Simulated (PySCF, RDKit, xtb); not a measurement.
# CH5SeSi+: from the formula to a structure, part 3 of 4

Only the formula CH5SeSi+ is given (charge +1). Aim: find the structure of lowest free energy at 298.15 K, then its properties.

xtb, the unnamed code and PySCF; isolated molecules. The steps go on from the part before.

### Step 6. After refinement

| label | spin | r2SCAN-D4/def2-SVP (kcal/mol) | PBE0-D4/def2-SVP, relaxed (kcal/mol) |
| --- | --- | --- | --- |
| c488 | singlet | 0.0 | 0.0 |
| c878a | singlet | 0.4 | 0.1 |
| c538a | singlet | 16.0 | 16.5 |
| c952a | singlet | 19.8 | 19.0 |

c488: Bond lengths: C1–Si3 1.827 Å, Se2–Si3 2.177 Å, Se2–H4 1.477 Å, C1–H5 1.105 Å, C1–H6 1.099 Å, C1–H7 1.105 Å, Si3–H8 1.481 Å. Angles: C1–Si3–Se2 120.9°, C1–Si3–H8 121.6°, Se2–Si3–H8 117.4°, Si3–C1–H5 109.0°, Si3–C1–H6 112.6°, Si3–C1–H7 108.9°, Si3–Se2–H4 92.1°, H5–C1–H6 109.6°, H5–C1–H7 107.1°, H6–C1–H7 109.6°.

c878a: Bond lengths: C1–Si3 1.830 Å, Se2–Si3 2.176 Å, C1–H4 1.105 Å, C1–H5 1.099 Å, C1–H6 1.105 Å, Si3–H7 1.480 Å, Se2–H8 1.477 Å. Angles: C1–Si3–Se2 126.1°, C1–Si3–H7 121.1°, Se2–Si3–H7 112.7°, Si3–C1–H4 108.5°, Si3–C1–H5 113.3°, Si3–C1–H6 108.5°, Si3–Se2–H8 92.8°, H4–C1–H5 109.7°, H4–C1–H6 107.1°, H5–C1–H6 109.7°.

c538a: Bond lengths: C1–Se2 1.965 Å, Se2–Si3 2.156 Å, C1–H4 1.096 Å, C1–H5 1.098 Å, C1–H6 1.096 Å, Si3–H7 1.481 Å, Si3–H8 1.479 Å. Angles: C1–Se2–Si3 101.4°, Se2–C1–H4 110.1°, Se2–C1–H5 104.0°, Se2–C1–H6 109.8°, Se2–Si3–H7 121.5°, Se2–Si3–H8 116.8°, H4–C1–H5 110.1°, H4–C1–H6 112.4°, H5–C1–H6 110.1°, H7–Si3–H8 121.7°.

c952a: Bond lengths: C1–Se2 2.017 Å, C1–Si3 1.845 Å, Se2–Si3 2.393 Å, C1–H4 1.098 Å, C1–H5 1.097 Å, Si3–H6 1.476 Å, Si3–H7 1.476 Å, Se2–H8 1.477 Å. Some angles: C1–Se2–Si3 48.5°, Se2–C1–Si3 76.4°, C1–Si3–Se2 55.0°, C1–Se2–H8 95.3°, Si3–Se2–H8 93.2°, Se2–C1–H4 107.8°, Se2–C1–H5 111.7°, Si3–C1–H4 118.8°, Si3–C1–H5 121.8°, C1–Si3–H6 118.7°.

### Step 7. Are they minima? Harmonic frequencies

The lowest few go on as finalists (c952a drops out). In this search the thermal terms come from GFN2-xTB at its own nearest minimum. The first, c488:

File start.xyz:

```xyz
8
c488
C     -1.769348     0.024379    -0.465237
Se     1.320990    -1.512401     0.035305
Si    -0.082757     0.140157     0.226758
H      2.374075    -0.772824     0.760388
H     -1.916191     0.843595    -1.191983
H     -1.959220    -0.941155    -0.955537
H     -2.501788     0.177033     0.347809
H      0.384162     1.353315     0.936442
```

On the command line:

```console
$ xtb start.xyz --gfn 2 --ohess tight --chrg 1
```

The log of the run, shortened:

```text
[...]
         ::                     SUMMARY                     ::
         :::::::::::::::::::::::::::::::::::::::::::::::::::::
         :: total energy              -9.166466452716 Eh    ::
         :: gradient norm              0.000046015052 Eh/a0 ::
         :: HOMO-LUMO gap              2.814807782235 eV    ::
         ::.................................................::
         :: SCC energy                -9.255408671119 Eh    ::
         :: -> isotropic ES            0.109414968819 Eh    ::
         :: -> anisotropic ES         -0.011239822128 Eh    ::
         :: -> anisotropic XC         -0.002698823530 Eh    ::
         :: -> dispersion             -0.003788734158 Eh    ::
         :: repulsion energy           0.088942218404 Eh    ::
         :: add. restraining           0.000000000000 Eh    ::
         :: total charge               1.000000000000 e     ::
         :::::::::::::::::::::::::::::::::::::::::::::::::::::
[...]
          | TOTAL ENERGY               -9.166466452730 Eh   |
          | TOTAL ENTHALPY             -9.108940141361 Eh   |
          | TOTAL FREE ENERGY          -9.146313176560 Eh   |
          | GRADIENT NORM               0.000046052537 Eh/α |
[...]
```

### Step 8. Thermal terms of the finalists

As xtb prints them, at 298.15 K, with its own treatment of low modes:

| label | SMILES | spin | lowest mode (cm⁻¹) | zero-point (kcal/mol) | G − E (kcal/mol) |
| --- | --- | --- | --- | --- | --- |
| c488 | C[SiH]=[SeH+] | singlet | 78 | 31.7 | 12.6 |
| c878a | C[SiH]=[SeH+] | singlet | 62 | 31.7 | 12.6 |
| c538a | C[Se+]=[SiH2] | singlet | 105 | 32.4 | 13.4 |

### Step 9. The final energy

Each finalist gets a single point at CCSD(T)/def2-SVP + MP2/def2-TZVPP - MP2/def2-SVP.

c488, CCSD(T)/def2-SVP:

File job.py:

```python
from pyscf import gto, scf, cc

mol = gto.M(
    atom=[
    ('C', (-1.769348, 0.024379, -0.465237)),
    ('Se', (1.320990, -1.512401, 0.035305)),
    ('Si', (-0.082757, 0.140157, 0.226758)),
    ('H', (2.374075, -0.772824, 0.760388)),
    ('H', (-1.916191, 0.843595, -1.191983)),
    ('H', (-1.959220, -0.941155, -0.955537)),
    ('H', (-2.501788, 0.177033, 0.347809)),
    ('H', (0.384162, 1.353315, 0.936442)),
],
    basis='def2-svp',
    spin=0,
    charge=1,
    verbose=3,
    max_memory=3720,
)

mf = scf.RHF(mol)
mf.conv_tol = 1e-09
mf.max_cycle = 100
mf.kernel()
if not mf.converged:
    mf = mf.newton().run(mf.mo_coeff, mf.mo_occ)

mycc = cc.CCSD(mf, frozen=15)
mycc.kernel()
e_t = mycc.ccsd_t()
energy = mycc.e_tot + e_t
print('Final energy', energy)
```

On the command line:

```console
$ OMP_NUM_THREADS=2 python job.py
```

The log of the run:

```text
converged SCF energy = -2728.89830187399
E(CCSD) = -2729.397603957648  E_corr = -0.4993020836619819
CCSD(T) correction = -0.0151322664297524
Final energy -2729.412736224078
```

It took 27 s on 2 threads of Intel Xeon at 2.50GHz (Skylake/Cascade Lake), shared host; peak memory 0.4 GiB.

### Step 10. c488 at MP2/def2-TZVPP

File job.py:

```python
# C[SiH]=[SeH+]
from pyscf import gto, mp

molecule = gto.M(
    atom=[
    ('C', (-1.769348, 0.024379, -0.465237)),
    ('Se', (1.320990, -1.512401, 0.035305)),
    ('Si', (-0.082757, 0.140157, 0.226758)),
    ('H', (2.374075, -0.772824, 0.760388)),
    ('H', (-1.916191, 0.843595, -1.191983)),
    ('H', (-1.959220, -0.941155, -0.955537)),
    ('H', (-2.501788, 0.177033, 0.347809)),
    ('H', (0.384162, 1.353315, 0.936442)),
],
    basis='def2-tzvpp',
    max_memory=3720,
    spin=0,
    charge=1,
    verbose=3,
)

hf = molecule.RHF()
hf.max_cycle = 100
hf.conv_tol = 1e-09
hf.kernel()
if not hf.converged:
    hf = hf.newton().run(hf.mo_coeff, hf.mo_occ)

pt = mp.MP2(hf, frozen=15).run()
etot = pt.e_tot
print('E = %.10f Eh' % etot)
```

On the command line:

```console
$ OMP_NUM_THREADS=2 python job.py
```

The log of the run:

```text
converged SCF energy = -2729.34585694345
E(RMP2) = -2729.89635676813  E_corr = -0.550499824672977
E(SCS-RMP2) = -2729.8889661995  E_corr = -0.543109256044374
E = -2729.8963567681 Eh
```

Run time: 25 s. Hardware: 2 threads of Intel Xeon at 2.50GHz (Skylake/Cascade Lake), shared host; peak memory 1.7 GiB.

### Step 11. c878a at CCSD(T)/def2-SVP

File geometry.xyz:

```xyz
8

C     -1.849828     0.714225     0.180726
Se    -0.022616    -2.255288     0.966585
Si    -0.782979    -0.681867    -0.329322
H     -2.779623     0.681782    -0.415668
H     -2.096950     0.702867     1.251297
H     -1.335527     1.659168    -0.071994
H     -0.345093    -0.836650    -1.734363
H     -0.686999    -1.693834     2.160577
```

File input.py:

```python
from pyscf import gto, cc

mol = gto.M(
    atom='geometry.xyz',
    verbose=3,
    spin=0,
    max_memory=3720,
    charge=1,
    basis='def2-svp',
)

mf = mol.RHF()
mf.conv_tol = 1e-09
mf.max_cycle = 100
mf.kernel()
if not mf.converged:
    mf = mf.newton().run(mf.mo_coeff, mf.mo_occ)

mycc = cc.CCSD(mf, frozen=15)
mycc.kernel()
e_t = mycc.ccsd_t()
etot = mycc.e_tot + e_t
print('Final energy', etot)
```

On the command line:

```console
$ OMP_NUM_THREADS=2 python input.py
```

The log of the run:

```text
converged SCF energy = -2728.89801492553
E(CCSD) = -2729.397482634808  E_corr = -0.4994677092738485
CCSD(T) correction = -0.0151810455549289
Final energy -2729.4126636803626
```

Run time: 27 s. Hardware: 2 threads of Intel Xeon at 2.50GHz (Skylake/Cascade Lake), shared host; peak memory 0.42 GiB.

### Step 12. Putting it together

Energies in kcal/mol from c488; G adds the thermal terms to the CCSD(T)/def2-SVP + MP2/def2-TZVPP - MP2/def2-SVP energy. The columns left of the relaxed level are at the tight-binding geometries.

| label | SMILES | spin | GFN2-xTB | HF/STO-3G | r2SCAN-D4/def2-SVP | PBE0-D4/def2-SVP | HF/def2-SVP | MP2/def2-SVP | CCSD(T)/def2-SVP + MP2/def2-TZVPP - MP2/def2-SVP | G | share at equilibrium | T1 |
| --- | --- | --- | --- | --- | --- | --- | --- | --- | --- | --- | --- | --- |
| c488 | C[SiH]=[SeH+] | singlet | 0.0 | 0.0 | 0.0 | 0.0 | 0.0 | 0.0 | 0.0 | 0.0 | 52.3 % | 0.014 |
| c878a | C[SiH]=[SeH+] | singlet | 0.4 | 0.2 | 0.4 | 0.1 | 0.2 | 0.1 | 0.1 | 0.1 | 47.7 % | 0.014 |
| c538a | C[Se+]=[SiH2] | singlet | 0.9 | 10.8 | 16.0 | 16.5 | 15.8 | 15.8 | 14.2 | 15.0 | < 0.1 % | 0.016 |

Lowest found: c488, `C[SiH]=[SeH+]`, a singlet. Bond lengths: C1–Si3 1.827 Å, Se2–Si3 2.177 Å, Se2–H4 1.477 Å, C1–H5 1.105 Å, C1–H6 1.099 Å, C1–H7 1.105 Å, Si3–H8 1.481 Å. Angles: C1–Si3–Se2 120.9°, C1–Si3–H8 121.6°, Se2–Si3–H8 117.4°, Si3–C1–H5 109.0°, Si3–C1–H6 112.6°, Si3–C1–H7 108.9°, Si3–Se2–H4 92.1°, H5–C1–H6 109.6°, H5–C1–H7 107.1°, H6–C1–H7 109.6°.

```xyz
8

C    -1.7693    0.0244   -0.4652
Se    1.3210   -1.5124    0.0353
Si   -0.0828    0.1402    0.2268
H     2.3741   -0.7728    0.7604
H    -1.9162    0.8436   -1.1920
H    -1.9592   -0.9412   -0.9555
H    -2.5018    0.1770    0.3478
H     0.3842    1.3533    0.9364
```

### Step 13. Density, orbitals and dipole (PBE0/def2-TZVPD)

File geometry.xyz:

```xyz
8
CH5SeSi
C     -1.769348     0.024379    -0.465237
Se     1.320990    -1.512401     0.035305
Si    -0.082757     0.140157     0.226758
H      2.374075    -0.772824     0.760388
H     -1.916191     0.843595    -1.191983
H     -1.959220    -0.941155    -0.955537
H     -2.501788     0.177033     0.347809
H      0.384162     1.353315     0.936442
```

File job.py:

```python
from pyscf import gto, dft

system = gto.Mole()
system.atom = 'geometry.xyz'
system.max_memory = 3720
system.basis = 'def2-tzvpd'
system.verbose = 3
system.charge = 1
system.build()

mf = dft.RKS(system, xc='pbe0')
mf = mf.density_fit(auxbasis='def2-universal-jkfit')
mf.max_cycle = 100
mf.grids.level = 3
mf.conv_tol = 1e-09
mf.kernel()
if not mf.converged:
    mf = mf.newton().run(mf.mo_coeff, mf.mo_occ)

energy = mf.e_tot
print('Final energy', energy)
grad = mf.nuc_grad_method().kernel()
dip = mf.dip_moment()
pop, q = mf.mulliken_pop()
```

On the command line:

```console
$ OMP_NUM_THREADS=2 python job.py
```

The log of the run:

```text
converged SCF energy = -2731.46873169597
Final energy -2731.468731695969
--------------- DFRKS gradients ---------------
         x                y                z
0 C     0.0032985149    -0.0000549839     0.0011851595
1 Se     0.0003303762    -0.0011857229    -0.0003775253
2 Si    -0.0001250147     0.0000533784    -0.0000129927
3 H     0.0010313672    -0.0000512939     0.0003743401
4 H    -0.0007921402     0.0038138029    -0.0034782961
5 H    -0.0012020621    -0.0049790464    -0.0026011648
6 H    -0.0035389542     0.0006784522     0.0037904267
7 H     0.0009632922     0.0017102420     0.0011178734
----------------------------------------------

WARN: System has nonzero charge 1; the dipole moment is origin-dependent.
Location of origin: [0. 0. 0.]

Dipole moment(X, Y, Z, Debye):  0.15550, -1.00355,  0.56329
 ** Mulliken pop  **
pop of  0 C 1s            0.85387
pop of  0 C 2s            1.11830
pop of  0 C 3s            0.49619
pop of  0 C 4s            0.72166
pop of  0 C 5s           -0.14463
pop of  0 C 6s            0.00295
pop of  0 C 2px           0.42520
pop of  0 C 2py           0.45326
pop of  0 C 2pz           0.44159
pop of  0 C 3px           0.46236
pop of  0 C 3py           0.47714
pop of  0 C 3pz           0.47515
pop of  0 C 4px           0.18765
pop of  0 C 4py           0.30767
pop of  0 C 4pz           0.30318
pop of  0 C 3dxy          0.00030
pop of  0 C 3dyz          0.00311
pop of  0 C 3dz^2         0.00071
pop of  0 C 3dxz          0.00228
pop of  0 C 3dx2-y2       0.00277
pop of  0 C 4dxy          0.00209
pop of  0 C 4dyz          0.00301
pop of  0 C 4dz^2         0.00252
pop of  0 C 4dxz          0.00254
pop of  0 C 4dx2-y2       0.00402
pop of  0 C 5dxy          0.01078
pop of  0 C 5dyz          0.00463
pop of  0 C 5dz^2         0.00862
pop of  0 C 5dxz          0.00287
pop of  0 C 5dx2-y2       0.00416
pop of  0 C 4f-3          0.00004
pop of  0 C 4f-2          0.00005
pop of  0 C 4f-1          0.00005
pop of  0 C 4f+0          0.00003
pop of  0 C 4f+1          0.00010
pop of  0 C 4f+2          0.00098
pop of  0 C 4f+3          0.00010
pop of  1 Se 1s           1.99957
pop of  1 Se 2s           2.00445
pop of  1 Se 3s           1.16595
pop of  1 Se 4s           0.77422
pop of  1 Se 5s           1.05322
pop of  1 Se 6s           0.93608
pop of  1 Se 7s           0.04946
pop of  1 Se 2px          1.99862
pop of  1 Se 2py          1.99865
pop of  1 Se 2pz          1.99871
pop of  1 Se 3px          1.97285
pop of  1 Se 3py          1.97437
pop of  1 Se 3pz          1.97491
pop of  1 Se 4px          0.31583
pop of  1 Se 4py          0.35365
pop of  1 Se 4pz          0.36286
pop of  1 Se 5px          0.66056
pop of  1 Se 5py          0.75143
pop of  1 Se 5pz          0.81872
pop of  1 Se 6px          0.17963
pop of  1 Se 6py          0.26330
pop of  1 Se 6pz          0.34670
pop of  1 Se 7px         -0.00004
pop of  1 Se 7py          0.00147
pop of  1 Se 7pz          0.00055
pop of  1 Se 3dxy         1.78536
pop of  1 Se 3dyz         1.78568
pop of  1 Se 3dz^2        1.78535
pop of  1 Se 3dxz         1.78509
pop of  1 Se 3dx2-y2      1.78439
pop of  1 Se 4dxy         0.20854
pop of  1 Se 4dyz         0.20701
pop of  1 Se 4dz^2        0.20697
pop of  1 Se 4dxz         0.20763
pop of  1 Se 4dx2-y2      0.20763
pop of  1 Se 5dxy         0.01897
pop of  1 Se 5dyz         0.01109
pop of  1 Se 5dz^2        0.00818
pop of  1 Se 5dxz         0.01131
pop of  1 Se 5dx2-y2      0.00857
pop of  1 Se 6dxy         0.02069
pop of  1 Se 6dyz         0.01523
pop of  1 Se 6dz^2        0.00645
pop of  1 Se 6dxz         0.01253
pop of  1 Se 6dx2-y2      0.01150
pop of  1 Se 7dxy        -0.00125
pop of  1 Se 7dyz         0.00228
pop of  1 Se 7dz^2       -0.00145
pop of  1 Se 7dxz         0.00181
pop of  1 Se 7dx2-y2     -0.00155
pop of  1 Se 4f-3         0.00111
pop of  1 Se 4f-2         0.00242
pop of  1 Se 4f-1         0.00069
pop of  1 Se 4f+0         0.00152
pop of  1 Se 4f+1         0.00042
pop of  1 Se 4f+2         0.00026
pop of  1 Se 4f+3         0.00079
pop of  2 Si 1s           2.00477
pop of  2 Si 2s           0.57440
pop of  2 Si 3s           1.39164
pop of  2 Si 4s           0.96061
pop of  2 Si 5s           0.47048
pop of  2 Si 6s          -0.02586
pop of  2 Si 2px          1.38043
pop of  2 Si 2py          1.37701
pop of  2 Si 2pz          1.36605
pop of  2 Si 3px          0.55885
pop of  2 Si 3py          0.56172
pop of  2 Si 3pz          0.56910
pop of  2 Si 4px          0.21567
pop of  2 Si 4py          0.19806
pop of  2 Si 4pz          0.14581
pop of  2 Si 5px          0.47980
pop of  2 Si 5py          0.48337
pop of  2 Si 5pz          0.31174
pop of  2 Si 6px          0.03159
pop of  2 Si 6py          0.04850
pop of  2 Si 6pz          0.05522
pop of  2 Si 3dxy         0.03279
pop of  2 Si 3dyz         0.01744
pop of  2 Si 3dz^2        0.00678
pop of  2 Si 3dxz         0.01991
pop of  2 Si 3dx2-y2      0.03365
pop of  2 Si 4dxy         0.05061
pop of  2 Si 4dyz         0.04250
pop of  2 Si 4dz^2        0.01124
pop of  2 Si 4dxz         0.05037
pop of  2 Si 4dx2-y2      0.06363
pop of  2 Si 5dxy        -0.00159
pop of  2 Si 5dyz        -0.00513
pop of  2 Si 5dz^2       -0.00045
pop of  2 Si 5dxz        -0.00558
pop of  2 Si 5dx2-y2     -0.00546
pop of  2 Si 4f-3         0.00701
pop of  2 Si 4f-2         0.00701
pop of  2 Si 4f-1         0.00138
pop of  2 Si 4f+0         0.00417
pop of  2 Si 4f+1         0.00435
pop of  2 Si 4f+2         0.00385
pop of  2 Si 4f+3         0.00683
pop of  3 H 1s            0.21843
pop of  3 H 2s            0.47058
pop of  3 H 3s            0.01547
pop of  3 H 2px           0.00824
pop of  3 H 2py           0.00579
pop of  3 H 2pz           0.00641
pop of  3 H 3px          -0.01112
pop of  3 H 3py           0.00768
pop of  3 H 3pz           0.00915
pop of  4 H 1s            0.25444
pop of  4 H 2s            0.44724
pop of  4 H 3s           -0.03037
pop of  4 H 2px           0.00539
pop of  4 H 2py           0.00911
pop of  4 H 2pz           0.00857
pop of  4 H 3px           0.00028
pop of  4 H 3py           0.01894
pop of  4 H 3pz           0.01371
pop of  5 H 1s            0.25809
pop of  5 H 2s            0.45218
pop of  5 H 3s           -0.02889
pop of  5 H 2px           0.00539
pop of  5 H 2py           0.01130
pop of  5 H 2pz           0.00640
pop of  5 H 3px           0.00713
pop of  5 H 3py           0.01938
pop of  5 H 3pz           0.00843
pop of  6 H 1s            0.25446
pop of  6 H 2s            0.44722
pop of  6 H 3s           -0.03021
pop of  6 H 2px           0.00952
pop of  6 H 2py           0.00452
pop of  6 H 2pz           0.00904
pop of  6 H 3px           0.00830
pop of  6 H 3py           0.00552
pop of  6 H 3pz           0.01915
pop of  7 H 1s            0.23319
pop of  7 H 2s            0.50419
pop of  7 H 3s            0.12252
pop of  7 H 2px           0.00145
pop of  7 H 2py           0.00591
pop of  7 H 2pz           0.00226
pop of  7 H 3px           0.00703
pop of  7 H 3py           0.00297
pop of  7 H 3pz           0.00308
 ** Mulliken atomic charges  **
charge of    0C =     -0.63730
charge of    1Se =     -0.05097
charge of    2Si =      0.49576
charge of    3H =      0.26937
charge of    4H =      0.27268
charge of    5H =      0.26057
charge of    6H =      0.27249
charge of    7H =      0.11740
```

It took 48 s on 2 threads of Intel Xeon at 2.50GHz (Skylake/Cascade Lake), shared host; peak memory 1.6 GiB.

[end of part 3 of 4]
